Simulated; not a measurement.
# TePtSe: one candidate of a structure search, part 3 of 3

Aim: relax a trial structure of TePtSe and see where it ends.

DFT PBE, scalar-relativistic, plane waves, PAW. Earlier steps stand in the parts before.

### Step 6. Relaxation on the finer mesh

The end of the coarse run is made exact in the group found at a tolerance of 0.06 Å and reduced to its primitive cell.

The input, input.yaml:

```yaml
crystal:
  lattice:
    - [5.0319716123, 0.0, 0.0]
    - [0.0, 2.8547200052, 0.0]
    - [-1.2272393626, 0.0, 5.3645952081]
  atoms:
    - { symbol: Te, position: [0.0, 0.0, 0.5] }
    - { symbol: Pt, position: [0.0, 0.0, 0.0] }
    - { symbol: Se, position: [0.5, 0.0, 0.0] }
basis:
  ecutwfc: 420
kpoints:
  mp_grid: { grid: [10, 16, 10] }
hamiltonian:
  xc: pbe
scf:
  occupations: { method: gaussian, width: 0.1 }
output:
  forces: true
  stress: true
  eigenvalues: true
relax:
  adjacent_minimum: "off"
  f_tol: 0.01
  max_steps: 80
  cell: { stress_tol: 0.05 }
```

The run is started by

```bash
> dft run input.yaml --threads 4 --pin off --max-ram 8192MiB --backend cpu --events-out ev --progress --plain --runs-dir out
```

The log of the run:

```text
Warning: RAYON_NUM_THREADS=4 ignored (pool sized by the plan → 4); use --threads N
Engine: dft, aarch64-unknown-linux-gnu
Pseudopotentials: kind: paw
Pseudopotential: Te, paw, valence charge 16, recommended cutoff 420 eV (normal), Te.paw
Pseudopotential: Pt, paw, valence charge 18, recommended cutoff 420 eV (normal), Pt.paw
Pseudopotential: Se, paw, valence charge 16, recommended cutoff 420 eV (normal), Se.paw
Functional definition: PBE
  parameter kappa = 0.804
  parameter beta = 0.06672455060314922
  exchange = pbe_x(kappa = kappa, mu = beta*pi^2/3)
  correlation = pbe_c(beta = beta)
Crystal: 3 atoms, lattice volume = 77.062 Å³
Basis set: ecut = 420 eV, 1499 PW (Γ), exchange–correlation on 72×40×80 points (8 copies of the dense FFT grid, shifted against one another)
Bands: 30, of which v1, the nominal top of the filled ones, is band 25 counted from 1 (24 counted from 0)
Symmetry: 4 space group operations
Space group: P2/m (ITA 10), of the structure as read, at distance tolerance 4.3e-5 Å
k-points: 468 of 1600
Non-local potential: Te, projectors of the file, l = 0: 2, l = 1: 2, l = 2: 2, l = 3: 2
Non-local potential: Pt, projectors of the file, l = 0: 3, l = 1: 2, l = 2: 2, l = 3: 1
Non-local potential: Se, projectors of the file, l = 0: 2, l = 1: 2, l = 2: 3, l = 3: 1
PAW form: soft (Blöchl's): semilocal exchange-correlation on the pseudo side does not see the compensation charge
PAW one-centre angular grid: Te, 590 points (default); XC on 64 Gauss nodes
PAW one-centre angular grid: Pt, 590 points (default); XC on 64 Gauss nodes
PAW one-centre angular grid: Se, 590 points (default); XC on 64 Gauss nodes
Initial density: superposition of atomic densities (neutral atoms: chi_scale 0, normalization atom), corrected by the library's trained network
Initial wavefunctions: pseudopotential atomic-orbital guess
Functional: x = pbe(κ = 0.804, μ = 0.2195149727645171), c = pbe(β = 0.06672455060314922)
SCF iter   1: F=—  HF=-24971.694760 eV  |F-HF|=—  |Δ(HF+E_count)|=         —  Δρ=6.08e-3  dr2=6.38e-2  ethr=1.77e-3  ⟨swp⟩=6.2  Hψ=59212  notcnv=0
preconditioner: auto → LDOS  [metal: Δε(μ)=0.005 eV  Ē_g=8.603 eV  σ=0.100 eV  W_gap=0.03  n_scr=18 (ndim 8)  ℏωp=19.8 eV  f_vac=0.115  D(μ)=2.03/eV (n_scr^D=8)  β→1.0]
SCF iter   2: F=—  HF=-24971.686382 eV  |F-HF|=—  |Δ(HF+E_count)|=   8.38e-3  Δρ=1.63e-3  dr2=1.63e-3  ethr=1.28e-4  ⟨swp⟩=2.0  Hψ=22948  notcnv=0  defer=226
SCF iter   3: F=—  HF=-24971.686194 eV  |F-HF|=—  |Δ(HF+E_count)|=   1.87e-4  Δρ=8.90e-4  dr2=5.55e-4  ethr=3.26e-6  ⟨swp⟩=2.0  Hψ=25455  notcnv=0  defer=226
SCF iter   4: F=—  HF=-24971.686018 eV  |F-HF|=—  |Δ(HF+E_count)|=   1.76e-4  Δρ=1.01e-4  dr2=6.83e-6  ethr=1.11e-6  ⟨swp⟩=2.0  Hψ=24968  notcnv=0  defer=226
SCF iter   5: F=—  HF=-24971.685986 eV  |F-HF|=—  |Δ(HF+E_count)|=   3.15e-5  Δρ=2.49e-5  dr2=3.25e-7  ethr=1.37e-8  ⟨swp⟩=2.0  Hψ=25002  notcnv=0  defer=226
SCF iter   6: F=-24971.685986 eV  HF=-24971.685986 eV  |F-HF|=2.19e-9  |Δ(HF+E_count)|=   2.25e-7  Δρ=6.62e-6  dr2=3.67e-8  ethr=2.00e-10  ⟨swp⟩=8.6  Hψ=66035  notcnv=0
SCF 1 converged in 6 iterations: F = -24971.685986 eV  dr2 = 3.67e-8
relax step   1: F+E_penalty+E_count = -24971.68598642 eV  Δ(F+E_penalty+E_count) = +0.000e0 eV  max|allowed force component| = 1.262e-29 eV/Å  Δτ_max = 0.0000 Å  P = +0.478 GPa  Ω = 77.062 Å³  (6 SCF iters, dr2 threshold 1.00e-7 eV, accepted)
Crystal: 3 atoms, lattice volume = 78.082 Å³
Basis set: ecut = 420 eV, 1527 PW (Γ), exchange–correlation on 72×40×80 points (8 copies of the dense FFT grid, shifted against one another)
Initial density: handed on by an earlier stage of this run
Initial wavefunctions: those handed on with the density
iter 1 solved again at ethr=4.17e-6 eV; its pass at ethr=3.10e-3 eV (dr2=2.09e-3 eV) is discarded
SCF iter   1: F=—  HF=-24971.690309 eV  |F-HF|=—  |Δ(HF+E_count)|=         —  Δρ=1.43e-3  dr2=2.09e-3  ethr=4.17e-6  ⟨swp⟩=1.6  Hψ=77312  notcnv=0
preconditioner: auto → LDOS  [metal: Δε(μ)=0.004 eV  Ē_g=8.562 eV  σ=0.100 eV  W_gap=0.02  n_scr=22 (ndim 8)  ℏωp=19.7 eV  f_vac=0.113  D(μ)=1.80/eV (n_scr^D=8)  β→1.0]
SCF iter   2: F=—  HF=-24971.689999 eV  |F-HF|=—  |Δ(HF+E_count)|=   3.10e-4  Δρ=3.59e-4  dr2=7.95e-5  ethr=4.17e-6  ⟨swp⟩=2.0  Hψ=19162  notcnv=0
SCF iter   3: F=—  HF=-24971.689954 eV  |F-HF|=—  |Δ(HF+E_count)|=   4.45e-5  Δρ=1.32e-4  dr2=1.57e-5  ethr=1.59e-7  ⟨swp⟩=2.0  Hψ=25430  notcnv=0
SCF iter   4: F=—  HF=-24971.689952 eV  |F-HF|=—  |Δ(HF+E_count)|=   2.59e-6  Δρ=3.31e-5  dr2=8.80e-7  ethr=3.15e-8  ⟨swp⟩=2.0  Hψ=25142  notcnv=0
SCF iter   5: F=-24971.689951 eV  HF=-24971.689951 eV  |F-HF|=4.54e-9  |Δ(HF+E_count)|=   1.89e-7  Δρ=6.57e-6  dr2=3.22e-8  ethr=6.00e-10  ⟨swp⟩=6.4  Hψ=62981  notcnv=0
SCF 2 converged in 5 iterations: F = -24971.689951 eV  dr2 = 3.22e-8
relax step   2: F+E_penalty+E_count = -24971.68995147 eV  Δ(F+E_penalty+E_count) = -3.965e-3 eV  max|allowed force component| = 1.367e-29 eV/Å  Δτ_max = 0.0000 Å  P = -0.578 GPa  Ω = 78.082 Å³  energy of the carried Pulay correction = -1.879e-4 eV  (5 SCF iters, dr2 threshold 3.00e-7 eV, accepted)
Crystal: 3 atoms, lattice volume = 77.481 Å³
Basis set: ecut = 420 eV, 1511 PW (Γ), exchange–correlation on 72×40×80 points (8 copies of the dense FFT grid, shifted against one another)
iter 1 solved again at ethr=9.92e-7 eV; its pass at ethr=3.10e-3 eV (dr2=4.96e-4 eV) is discarded
SCF iter   1: F=—  HF=-24971.694517 eV  |F-HF|=—  |Δ(HF+E_count)|=         —  Δρ=7.10e-4  dr2=5.94e-4  ethr=9.92e-7  ⟨swp⟩=2.4  Hψ=80332  notcnv=0
preconditioner: auto → LDOS  [metal: Δε(μ)=0.009 eV  Ē_g=8.590 eV  σ=0.100 eV  W_gap=0.05  n_scr=22 (ndim 8)  ℏωp=19.8 eV  f_vac=0.113  D(μ)=1.75/eV (n_scr^D=8)  β→1.0]
SCF iter   2: F=—  HF=-24971.694432 eV  |F-HF|=—  |Δ(HF+E_count)|=   8.53e-5  Δρ=1.55e-4  dr2=1.95e-5  ethr=9.92e-7  ⟨swp⟩=2.0  Hψ=19072  notcnv=0
SCF iter   3: F=—  HF=-24971.694406 eV  |F-HF|=—  |Δ(HF+E_count)|=   2.62e-5  Δρ=6.12e-5  dr2=3.25e-6  ethr=3.91e-8  ⟨swp⟩=2.1  Hψ=20481  notcnv=0
SCF iter   4: F=-24971.694404 eV  HF=-24971.694405 eV  |F-HF|=1.25e-7  |Δ(HF+E_count)|=   9.42e-7  Δρ=1.48e-5  dr2=1.72e-7  ethr=6.00e-10  ⟨swp⟩=4.5  Hψ=73277  notcnv=0
SCF 3 converged in 4 iterations: F = -24971.694404 eV  dr2 = 1.72e-7
relax step   3: F+E_penalty+E_count = -24971.69440448 eV  Δ(F+E_penalty+E_count) = -4.453e-3 eV  max|allowed force component| = 2.104e-30 eV/Å  Δτ_max = 0.0000 Å  P = -0.078 GPa  Ω = 77.481 Å³  energy of the carried Pulay correction = -7.944e-5 eV  (4 SCF iters, dr2 threshold 3.00e-7 eV, accepted)
Crystal: 3 atoms, lattice volume = 76.046 Å³
Basis set: ecut = 420 eV, 1483 PW (Γ), exchange–correlation on 72×40×80 points (8 copies of the dense FFT grid, shifted against one another)
iter 1 solved again at ethr=2.49e-5 eV; its pass at ethr=3.10e-3 eV (dr2=1.24e-2 eV) is discarded
SCF iter   1: F=—  HF=-24971.703450 eV  |F-HF|=—  |Δ(HF+E_count)|=         —  Δρ=3.29e-3  dr2=1.23e-2  ethr=2.49e-5  ⟨swp⟩=1.9  Hψ=85552  notcnv=0
preconditioner: auto → LDOS  [metal: Δε(μ)=0.005 eV  Ē_g=8.645 eV  σ=0.100 eV  W_gap=0.03  n_scr=24 (ndim 8)  ℏωp=20.0 eV  f_vac=0.111  D(μ)=1.57/eV (n_scr^D=6)  β→1.0]
SCF iter   2: F=—  HF=-24971.701861 eV  |F-HF|=—  |Δ(HF+E_count)|=   1.59e-3  Δρ=6.23e-4  dr2=2.50e-4  ethr=2.46e-5  ⟨swp⟩=2.0  Hψ=19013  notcnv=0
SCF iter   3: F=—  HF=-24971.701818 eV  |F-HF|=—  |Δ(HF+E_count)|=   4.37e-5  Δρ=1.82e-4  dr2=2.46e-5  ethr=5.00e-7  ⟨swp⟩=2.3  Hψ=23169  notcnv=0
SCF iter   4: F=—  HF=-24971.701814 eV  |F-HF|=—  |Δ(HF+E_count)|=   4.13e-6  Δρ=5.24e-5  dr2=1.99e-6  ethr=4.92e-8  ⟨swp⟩=2.0  Hψ=24819  notcnv=0
SCF iter   5: F=-24971.701813 eV  HF=-24971.701813 eV  |F-HF|=2.68e-8  |Δ(HF+E_count)|=   5.25e-7  Δρ=1.09e-5  dr2=9.09e-8  ethr=6.00e-10  ⟨swp⟩=7.2  Hψ=76395  notcnv=0
SCF 4 converged in 5 iterations: F = -24971.701813 eV  dr2 = 9.09e-8
relax step   4: F+E_penalty+E_count = -24971.70181297 eV  Δ(F+E_penalty+E_count) = -7.408e-3 eV  max|allowed force component| = 1.998e-29 eV/Å  Δτ_max = 0.0000 Å  P = +0.960 GPa  Ω = 76.046 Å³  energy of the carried Pulay correction = +1.699e-4 eV  (5 SCF iters, dr2 threshold 3.00e-7 eV, accepted)
Crystal: 3 atoms, lattice volume = 77.066 Å³
Basis set: ecut = 420 eV, 1505 PW (Γ), exchange–correlation on 72×40×80 points (8 copies of the dense FFT grid, shifted against one another)
iter 1 solved again at ethr=8.85e-7 eV; its pass at ethr=3.10e-3 eV (dr2=4.42e-4 eV) is discarded
SCF iter   1: F=—  HF=-24971.704342 eV  |F-HF|=—  |Δ(HF+E_count)|=         —  Δρ=6.42e-4  dr2=5.32e-4  ethr=8.85e-7  ⟨swp⟩=3.0  Hψ=82690  notcnv=0
preconditioner: auto → LDOS  [metal: Δε(μ)=0.004 eV  Ē_g=8.554 eV  σ=0.100 eV  W_gap=0.02  n_scr=24 (ndim 8)  ℏωp=19.8 eV  f_vac=0.116  D(μ)=1.54/eV (n_scr^D=6)  β→1.0]
SCF iter   2: F=—  HF=-24971.704275 eV  |F-HF|=—  |Δ(HF+E_count)|=   6.72e-5  Δρ=3.20e-4  dr2=8.93e-5  ethr=8.85e-7  ⟨swp⟩=2.0  Hψ=18720  notcnv=0
SCF iter   3: F=—  HF=-24971.704231 eV  |F-HF|=—  |Δ(HF+E_count)|=   4.41e-5  Δρ=8.45e-5  dr2=5.95e-6  ethr=1.79e-7  ⟨swp⟩=2.3  Hψ=23954  notcnv=0
SCF iter   4: F=-24971.704230 eV  HF=-24971.704230 eV  |F-HF|=1.01e-7  |Δ(HF+E_count)|=   1.32e-6  Δρ=1.12e-5  dr2=1.71e-7  ethr=6.00e-10  ⟨swp⟩=4.9  Hψ=78419  notcnv=0
SCF 5 converged in 4 iterations: F = -24971.704230 eV  dr2 = 1.71e-7
relax step   5: F+E_penalty+E_count = -24971.70422978 eV  Δ(F+E_penalty+E_count) = -2.417e-3 eV  max|allowed force component| = 0.000e0 eV/Å  Δτ_max = 0.0000 Å  P = -0.145 GPa  Ω = 77.066 Å³  energy of the carried Pulay correction = -2.800e-5 eV  (4 SCF iters, dr2 threshold 3.00e-7 eV, accepted)
Crystal: 3 atoms, lattice volume = 76.949 Å³
iter 1 solved again at ethr=3.93e-8 eV; its pass at ethr=3.10e-3 eV (dr2=1.97e-5 eV) is discarded
SCF iter   1: F=—  HF=-24971.704439 eV  |F-HF|=—  |Δ(HF+E_count)|=         —  Δρ=1.28e-4  dr2=1.46e-5  ethr=3.93e-8  ⟨swp⟩=3.0  Hψ=80115  notcnv=0
preconditioner: auto → LDOS  [metal: Δε(μ)=0.006 eV  Ē_g=8.562 eV  σ=0.100 eV  W_gap=0.03  n_scr=24 (ndim 8)  ℏωp=19.9 eV  f_vac=0.115  D(μ)=1.53/eV (n_scr^D=6)  β→1.0]
SCF iter   2: F=—  HF=-24971.704414 eV  |F-HF|=—  |Δ(HF+E_count)|=   2.48e-5  Δρ=5.01e-5  dr2=2.11e-6  ethr=2.92e-8  ⟨swp⟩=2.0  Hψ=18767  notcnv=0
SCF iter   3: F=-24971.704414 eV  HF=-24971.704414 eV  |F-HF|=1.49e-7  |Δ(HF+E_count)|=   4.85e-7  Δρ=1.41e-5  dr2=1.63e-7  ethr=4.79e-10  ⟨swp⟩=5.6  Hψ=82857  notcnv=0
SCF 6 converged in 3 iterations: F = -24971.704414 eV  dr2 = 1.63e-7
relax step   6: F+E_penalty+E_count = -24971.70441361 eV  Δ(F+E_penalty+E_count) = -1.838e-4 eV  max|allowed force component| = 8.415e-30 eV/Å  Δτ_max = 0.0000 Å  P = -0.007 GPa  Ω = 76.949 Å³  energy of the carried Pulay correction = -4.142e-6 eV  (3 SCF iters, dr2 threshold 2.40e-7 eV, accepted)
Initial wavefunctions: pseudopotential atomic-orbital guess (no wavefunctions were taken with the density)
iter 1 solved again at ethr=1.70e-7 eV; its pass at ethr=3.10e-3 eV (dr2=8.48e-5 eV) is discarded
SCF iter   1: F=—  HF=-24971.701631 eV  |F-HF|=—  |Δ(HF+E_count)|=         —  Δρ=4.28e-4  dr2=3.94e-6  ethr=1.70e-7  ⟨swp⟩=3.9  Hψ=94121  notcnv=0
preconditioner: auto → LDOS  [metal: Δε(μ)=0.005 eV  Ē_g=8.564 eV  σ=0.100 eV  W_gap=0.03  n_scr=24 (ndim 8)  ℏωp=19.9 eV  f_vac=0.114  D(μ)=1.53/eV (n_scr^D=6)  β→1.0]
SCF iter   2: F=—  HF=-24971.704385 eV  |F-HF|=—  |Δ(HF+E_count)|=   2.75e-3  Δρ=2.18e-5  dr2=4.88e-7  ethr=7.88e-9  ⟨swp⟩=2.4  Hψ=19652  notcnv=0
SCF iter   3: F=—  HF=-24971.704385 eV  |F-HF|=—  |Δ(HF+E_count)|=   1.41e-7  Δρ=7.49e-6  dr2=3.11e-8  ethr=9.77e-10  ⟨swp⟩=2.0  Hψ=24706  notcnv=0
SCF iter   4: F=—  HF=-24971.704385 eV  |F-HF|=—  |Δ(HF+E_count)|=   1.38e-7  Δρ=1.53e-6  dr2=3.54e-9  ethr=6.22e-11  ⟨swp⟩=2.0  Hψ=24517  notcnv=0
SCF iter   5: F=—  HF=-24971.704385 eV  |F-HF|=—  |Δ(HF+E_count)|=   2.50e-9  Δρ=1.03e-6  dr2=8.40e-10  ethr=7.09e-12  ⟨swp⟩=2.0  Hψ=23857  notcnv=0
SCF iter   6: F=-24971.704385 eV  HF=-24971.704385 eV  |F-HF|=1.82e-11  |Δ(HF+E_count)|=  2.04e-10  Δρ=1.46e-7  dr2=1.97e-11  ethr=1.00e-12  ⟨swp⟩=5.5  Hψ=82860  notcnv=0
SCF 7 converged in 6 iterations: F = -24971.704385 eV  dr2 = 1.97e-11
relax step   7: F+E_penalty+E_count = -24971.70438531 eV  Δ(F+E_penalty+E_count) = +2.830e-5 eV  max|allowed force component| = 0.000e0 eV/Å  Δτ_max = 0.0000 Å  P = -0.011 GPa  Ω = 76.949 Å³  stress off target by 2.80e-2 GPa  SCF on the basis re-selected at this cell (its energy is not comparable with the rows above)  (6 SCF iters)
basis re-selected at this cell: Δ(F+E_penalty+E_count) = +2.830e-5 eV, ΔP = -0.004 GPa vs the last step (what re-selecting the basis moved, of the pressure what is left beyond the Pulay correction that the steps carried, after the strain that the cell walked since its last selection, with what the two solves' SCF thresholds leave and, on support functions, any second-order correction that the steps lacked; it is no measure of the basis error at this ecutwfc). This SCF's stress stands 2.80e-2 GPa from its target on what of the cell is left free (relax.cell.stress_tol is 5.00e-2 GPa) and its largest allowed force component is 0.00e0 eV/Å (relax.f_tol is 1.00e-2 eV/Å): within both
SCF converged after 6 iterations
Free energy (F): -24971.704385 eV
Harris-Foulkes:  -24971.704385 eV  (|F-HF|=1.82e-11)
Internal energy: -24971.696720 eV  (E = F + TS)
E sigma→0 (E₀):  -24971.700553 eV
Entropy (-TS):   -0.007665 eV (-2.555 meV/atom)
Fermi energy:    10.725421 eV
--- Per-component energies (eV) ---
  E_band       = -932.755127
  E_kinetic    = 936.073379
  E_local      = -6373.716614  (includes V_loc(G=0)·N_el)
  E_nonlocal   = -703.230528
  E_hartree    = 3082.292693
  E_xc         = -489.055634
  E_vxc        = -503.477249  (∫ρ·V_xc dr)
  E_paw        = -16029.566913  (= ΣΔE_a)
  E_vpaw       = -452.989080  (= ΣTr[D̂ρ^β])
  E_aug_tail   = -0.000604  (compensation charges beyond the density's cutoff)
  E_ewald      = -5394.492501
  E_smearing   = -0.007665  (= −TS)
  E_closure    = 0.000000  (closes the sum)
  Σ components = -24971.704385   (vs F -24971.704385, Δ=0.00e0)
--- Forces (eV/Å), atoms counted from 1 ---
  atom   1  Te    -0.00000000     0.00000000     0.00000000
  atom   2  Pt    -0.00000000     0.00000000     0.00000000
  atom   3  Se    -0.00000000     0.00000000     0.00000000
  max |Σ_I F_I| component: 3.79e-29 eV/Å
--- Stress (GPa, compression-positive) ---
        0.003224       0.000000       0.002331
        0.000000      -0.027950       0.000000
        0.002331       0.000000      -0.008531
  P = ⅓ Tr σ = -0.0111 GPa (-0.111 kbar)
--- Band table (eV; the first three rows and the last of 468) ---
  k-point 0: bands = ["-87.1344", "-41.5785", "-41.3253", "-41.2045", "-37.6794", "-37.6674", "-37.6028", "-37.5805", "-37.5675", "-26.7337", "-26.6327", "-26.5650", "-26.5450", "-26.5325", "-3.8945", "-1.6911", "4.8471", "6.4347", "7.1327", "7.5946", "7.7636", "8.5760", "9.1796", "9.5086", "9.7720", "11.6270", "12.7606", "14.9065", "15.4687", "18.7985"]
  k-point 1: bands = ["-87.1344", "-41.5785", "-41.3253", "-41.2045", "-37.6794", "-37.6674", "-37.6028", "-37.5805", "-37.5675", "-26.7335", "-26.6327", "-26.5648", "-26.5450", "-26.5325", "-3.8700", "-1.7216", "4.8659", "6.4061", "7.0103", "7.3740", "7.8035", "8.8048", "9.1736", "9.5036", "10.0318", "11.4756", "12.7727", "15.0315", "15.4868", "18.9331"]
  k-point 2: bands = ["-87.1344", "-41.5786", "-41.3254", "-41.2045", "-37.6794", "-37.6674", "-37.6028", "-37.5805", "-37.5675", "-26.7332", "-26.6327", "-26.5642", "-26.5449", "-26.5325", "-3.8025", "-1.8047", "4.8722", "6.3224", "6.7751", "7.2043", "7.8802", "8.9706", "9.1572", "9.4916", "10.4299", "11.5023", "12.8033", "15.3031", "15.5353", "19.0604"]
  k-point 467: bands = ["-87.1290", "-41.5683", "-41.3482", "-41.3137", "-37.6719", "-37.6658", "-37.6007", "-37.5850", "-37.5609", "-26.6809", "-26.6109", "-26.5805", "-26.5578", "-26.4939", "-1.5944", "1.2977", "4.3530", "4.4800", "5.6010", "6.1178", "6.9803", "8.3703", "8.9194", "9.9551", "11.6165", "11.9912", "12.8428", "14.2484", "15.4818", "18.2799"]
--- Relaxed structure (6 steps of the walk, 6 accepted, 1 SCFs on fresh bases) ---
  F+E_penalty+E_count = -24971.70438531 eV   max|allowed force component| = 0.000e0 eV/Å   (the final SCF, on the basis selected at the relaxed cell)
  cell:  # Å, volume = 76.9491 Å³
    - [5.07227118294591, -1.0130846753932704e-17, -0.21827125952909757]
    - [-5.747395479611661e-18, 2.906487941480659, -1.1494790959223214e-17]
    - [-1.4697673946233114, -1.9130237092770596e-17, 5.282794468937903]
  atoms:
    - { symbol: Te, position: [0.0, 0.0, 0.49999999999999994] }
    - { symbol: Pt, position: [2.1513730082732392e-35, 3.7092061506874214e-68, 3.590075056323495e-35] }
    - { symbol: Se, position: [0.49999999999999994, 3.851859888774472e-34, 0.0] }
```

Run time: 98 s. Hardware: 4 threads of Arm Neoverse V2, shared host; peak memory 1 GiB.

Step by step:

| step | E - E(step 1) (eV/cell) | largest force component (eV/Å) | pressure (GPa) | volume (Å³) |
| --- | --- | --- | --- | --- |
| 1 | 0.0000 | 0.0000 | 0.48 | 77.06 |
| 2 | -0.0040 | 0.0000 | -0.58 | 78.08 |
| 3 | -0.0084 | 0.0000 | -0.08 | 77.48 |
| 4 | -0.0158 | 0.0000 | 0.96 | 76.05 |
| 5 | -0.0182 | 0.0000 | -0.14 | 77.07 |
| 6 | -0.0184 | 0.0000 | -0.01 | 76.95 |
| 7 | -0.0184 | 0.0000 | -0.01 | 76.95 |

Step 1 is the start. Step 7 repeats the geometry before it on a plane-wave basis chosen anew for that cell, so its energy need not be comparable with the rows above.

|  | before | after | change |
| --- | --- | --- | --- |
| a (Å) | 5.032 | 5.077 | +0.9 % |
| b (Å) | 2.855 | 2.906 | +1.8 % |
| c (Å) | 5.503 | 5.483 | -0.4 % |
| β (°) | 102.89 | 108.01 | +5.0 % |
| volume (Å³/atom) | 25.69 | 25.65 | -0.1 % |
| shortest distance (Å) | 2.516 | 2.538 | +0.9 % |
| space group (0.01 Å) | P2/m | P2/m | same |

The run keeps the 4 symmetry operations of the start, so it could not have lowered the symmetry.

### Step 7. Summary of results

The summary covers parts 1 to 3. Changes of volume or cell count from the first structure of part 1.

| quantity | value |
| --- | --- |
| symmetry at the end (tolerance 0.05 Å) | space group P2/m (No. 10) |
| conventional cell | a = 5.077 Å, b = 2.906 Å, c = 5.483 Å, α = 90.00°, β = 108.01°, γ = 90.00° |
| volume | 25.65 Å³/atom |
| energy over the elements | +0.12 eV/atom |
| gap on the mesh | none (metal) |

The space group P2/m (No. 10) is kept, and the volume per atom shrinks by 6.5 % from the first guess. The formation energy is positive, so the separate elements lie lower. No finished test with a distortion of lower symmetry is shown, so the end may be a saddle point. The runs treat Pt, Te without spin-orbit coupling. Other magnetic orders were not searched.
